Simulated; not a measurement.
# Be12B5: the cost of one run

Method: DFT LDA, scalar-relativistic, plane waves, PAW.

### Step 1. The system as given

Symmetry: P4/mmm, No. 123, tetragonal system. Conventional cell: a = 3.302 Å, b = 3.302 Å, c = 31.675 Å, α = 90.00°, β = 90.00°, γ = 90.00°. Be (site symmetry 2mm) is surrounded by 2 B at 2.02 Å. Around B (site symmetry 4mm) lie 8 Be at 2.02 Å. Be (site symmetry 2mm) is surrounded by 4 B at 2.02 Å. Around B (site symmetry 4/mmm) lie 8 Be at 2.02 Å.

Structure file:

```
CELL_PARAMETERS angstrom
3.30219 0.00000 0.00000
0.00000 3.30219 0.00000
0.00000 0.00000 31.67500
ATOMIC_POSITIONS crystal
Be 0.50000 0.00000 0.31571
Be 0.00000 0.50000 0.31571
B 0.50000 0.50000 0.35257
Be 0.00000 0.50000 0.38942
Be 0.50000 0.00000 0.38942
B 0.00000 0.00000 0.42628
Be 0.50000 0.00000 0.46314
Be 0.00000 0.50000 0.46314
B 0.50000 0.50000 0.50000
Be 0.00000 0.50000 0.53686
Be 0.50000 0.00000 0.53686
B 0.00000 0.00000 0.57372
Be 0.50000 0.00000 0.61058
Be 0.00000 0.50000 0.61058
B 0.50000 0.50000 0.64743
Be 0.00000 0.50000 0.68429
Be 0.50000 0.00000 0.68429
```

Slab cut from the bulk at the bulk's listed lattice constants, lower half held.

### Step 2. Relaxing the atoms

Input file input.yaml:

```yaml
crystal:
  lattice:
    - [3.30218867, 0.0, 0.0]
    - [0.0, 3.30218867, 0.0]
    - [0.0, 0.0, 31.6750002335]
  atoms:
    - { symbol: Be, position: [0.5, 0.0, 0.3157063907] }
    - { symbol: Be, position: [0.0, 0.5, 0.3157063907] }
    - { symbol: B, position: [0.5, 0.5, 0.3525651201] }
    - { symbol: Be, position: [0.0, 0.5, 0.3894238401] }
    - { symbol: Be, position: [0.5, 0.0, 0.3894238401] }
    - { symbol: B, position: [0.0, 0.0, 0.42628256] }
    - { symbol: Be, position: [0.5, 0.0, 0.46314128] }
    - { symbol: Be, position: [0.0, 0.5, 0.46314128] }
    - { symbol: B, position: [0.5, 0.5, 0.5] }
    - { symbol: Be, position: [0.0, 0.5, 0.53685872] }
    - { symbol: Be, position: [0.5, 0.0, 0.53685872] }
    - { symbol: B, position: [0.0, 0.0, 0.57371744] }
    - { symbol: Be, position: [0.5, 0.0, 0.6105761599] }
    - { symbol: Be, position: [0.0, 0.5, 0.6105761599] }
    - { symbol: B, position: [0.5, 0.5, 0.6474348799] }
    - { symbol: Be, position: [0.0, 0.5, 0.6842936093] }
    - { symbol: Be, position: [0.5, 0.0, 0.6842936093] }
basis:
  ecutwfc: 420
  fft_grid_basis: typed
kpoints:
  mp_grid: { grid: [8, 8, 1] }
hamiltonian:
  xc: lda
scf:
  occupations: { method: gaussian, width: 0.1 }
output:
  forces: true
  eigenvalues: true
efield:
  axis: 3
  dipole_correction: true
  ramp_width: 0.04
relax:
  adjacent_minimum: "off"
  f_tol: 0.04
  max_steps: 40
  constraints: [{ sites: [0, 1, 2, 3, 4, 5, 6, 7] }]
```

Started as:

```bash
$ dft run input.yaml --threads 2 --pin off --max-ram 4423MiB --backend cpu --events-out ev --progress --plain --runs-dir out
```

What time and memory should one allow on 2 threads of Arm Neoverse V1, shared host?

About 69 s, with a peak of 0.56 GiB.
